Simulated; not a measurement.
# EuZnGe: the cost of one run

Computed with an electronic-structure code (DFT PBE+U (U_eff = 6 eV on Eu 4f), scalar-relativistic, plane waves, PAW, unless a step's input says otherwise).

**1. The system as given**

It takes space group P6_3/mmc (No. 194, hexagonal). The conventional cell has a = 4.358 Å, b = 4.358 Å, c = 8.792 Å, α = 90.00°, β = 90.00°, γ = 120.00°. Eu (site symmetry -3m) has 6 Zn at 3.34 Å and 6 Ge at 3.34 Å as nearest neighbours. Around Zn (site symmetry -6m2) lie 3 Ge at 2.52 Å. Ge (site symmetry -6m2) has 3 Zn at 2.52 Å as nearest neighbours.

Coordinates:

```cif
data_structure
_symmetry_space_group_name_H-M 'P 1'
_symmetry_Int_Tables_number 1
_cell_length_a 4.3585
_cell_length_b 4.3585
_cell_length_c 8.7917
_cell_angle_alpha 90.000
_cell_angle_beta 90.000
_cell_angle_gamma 120.000
_cell_volume 144.63
loop_
_atom_site_label
_atom_site_type_symbol
_atom_site_fract_x
_atom_site_fract_y
_atom_site_fract_z
_atom_site_occupancy
Eu1 Eu 0.00000 0.00000 0.50000 1
Eu2 Eu 0.00000 0.00000 0.00000 1
Zn1 Zn 0.66667 0.33333 0.75000 1
Zn2 Zn 0.33333 0.66667 0.25000 1
Ge1 Ge 0.66667 0.33333 0.25000 1
Ge2 Ge 0.33333 0.66667 0.75000 1
```

An earlier run at PBE+U (U_eff = 6 eV on Eu 4f) left this cell at 24.106 Å³/atom and 0.00 GPa (10×10×6 mesh).

**2. Coarse mesh, to find the state of the open shells**

File input.yaml:

```yaml
crystal:
  lattice:
    - [4.3584761534, 0.0, 0.0]
    - [-2.1792380767, 3.7745510706, 0.0]
    - [0.0, 0.0, 8.7916741479]
  atoms:
    - { symbol: Eu, position: [0.0, 0.0, 0.5], spin: 7.0 }
    - { symbol: Eu, position: [0.0, 0.0, 0.0], spin: -7.0 }
    - { symbol: Zn, position: [0.6666666667, 0.3333333333, 0.75] }
    - { symbol: Zn, position: [0.3333333333, 0.6666666667, 0.25] }
    - { symbol: Ge, position: [0.6666666667, 0.3333333333, 0.25] }
    - { symbol: Ge, position: [0.3333333333, 0.6666666667, 0.75] }
basis:
  ecutwfc: 420
  ecutrho_ratio: 4
kpoints:
  mp_grid: { grid: [4, 4, 2] }
hamiltonian:
  xc: pbe
  hubbard: { sites: [{ species: Eu, l: f, u_eff: 6.0 }] }
scf:
  occupations: { method: gaussian, width: 0.05 }
output:
  forces: true
  stress: true
  eigenvalues: true
  populations: true
  hubbard: { sites: [{ species: Eu, l: f }] }
magnetization:
  spin_polarized: true
```

The run is started by

```console
dft run input.yaml --threads 8 --pin off --max-ram 22528MiB --backend cpu --events-out ev --progress --plain --runs-dir out
```

Q: Estimate wall time and peak memory on 8 threads of Intel Xeon Platinum 8488C (Sapphire Rapids), shared host.

About 4.1 s, with a peak of 0.82 GiB.
